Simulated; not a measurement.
# Fe2P: the cost of one run

Computed with an electronic-structure code (DFT PBEsol, scalar-relativistic, plane waves, PAW, unless a step's input says otherwise).

1 further run of the same task is left out (set aside as unsound or not needed).

## (1) The structure to begin with

It takes space group Pnma (No. 62, orthorhombic). Conventional cell: a = 6.143 Å, b = 3.262 Å, c = 7.530 Å, α = 90.00°, β = 90.00°, γ = 90.00°. Around V (site symmetry m) lie 5 P at 2.44 to 2.66 Å and 2 V at 2.68 Å. V (site symmetry m) is surrounded by 4 P at 2.32 to 2.46 Å and 2 V at 2.52 Å. Around P (site symmetry m) lie 9 V at 2.32 to 2.66 Å.

Coordinates:

```
V P
1.0
     6.14270    0.00000    0.00000
     0.00000    3.26234    0.00000
     0.00000    0.00000    7.53021
V P
8 4
Direct
  0.54149 0.75000 0.83348
  0.45851 0.25000 0.16652
  0.04149 0.75000 0.66652
  0.95851 0.25000 0.33348
  0.86069 0.25000 0.94172
  0.13931 0.75000 0.05828
  0.36069 0.25000 0.55828
  0.63931 0.75000 0.44172
  0.24837 0.25000 0.85748
  0.75163 0.75000 0.14252
  0.74837 0.25000 0.64252
  0.25163 0.75000 0.35748
```

The structure comes from the Materials Project (structure only).

## (2) One element swapped, cell strained: V → Fe, first probe

Against the listed cell: Fe takes all sites of V, and lengths are scaled by 0.939 as a first guess of the size; strain xx, yy, zz, yz, xz, xy = +4.6, +4.6, +4.6, +0.0, +0.0, +0.0 %.

File input.yaml:

```yaml
crystal:
  lattice:
    - [6.0326902586, 0.0, 0.0]
    - [0.0, 3.203916318, 0.0]
    - [0.0, 0.0, 7.3953553563]
  atoms:
    - { symbol: Fe, position: [0.54149032, 0.75, 0.83347955], spin: 4.0 }
    - { symbol: Fe, position: [0.45850968, 0.25, 0.16652045], spin: 4.0 }
    - { symbol: Fe, position: [0.04149032, 0.75, 0.66652045], spin: 4.0 }
    - { symbol: Fe, position: [0.95850968, 0.25, 0.33347955], spin: 4.0 }
    - { symbol: Fe, position: [0.86069303, 0.25, 0.94171573], spin: 4.0 }
    - { symbol: Fe, position: [0.13930697, 0.75, 0.05828427], spin: 4.0 }
    - { symbol: Fe, position: [0.36069303, 0.25, 0.55828427], spin: 4.0 }
    - { symbol: Fe, position: [0.63930697, 0.75, 0.44171573], spin: 4.0 }
    - { symbol: P, position: [0.24837073, 0.25, 0.85748209] }
    - { symbol: P, position: [0.75162927, 0.75, 0.14251791] }
    - { symbol: P, position: [0.74837073, 0.25, 0.64251791] }
    - { symbol: P, position: [0.25162927, 0.75, 0.35748209] }
basis:
  ecutwfc: 420
kpoints:
  mp_grid: { grid: [4, 6, 4] }
hamiltonian:
  xc: pbesol
scf:
  occupations: { method: gaussian, width: 0.1 }
  lower_state_search: "off"
output:
  forces: true
  stress: true
  eigenvalues: true
  populations: true
magnetization:
  spin_polarized: true
```

Command:

```console
dft run input.yaml --threads 2 --pin off --max-ram 2662MiB --backend cpu --events-out ev --progress --plain --runs-dir out
```

**Question.** How long does this run take on 2 threads of an x86-64 CPU, shared host, and how much memory does it need?

About 29 s, with a peak of 1.1 GiB.
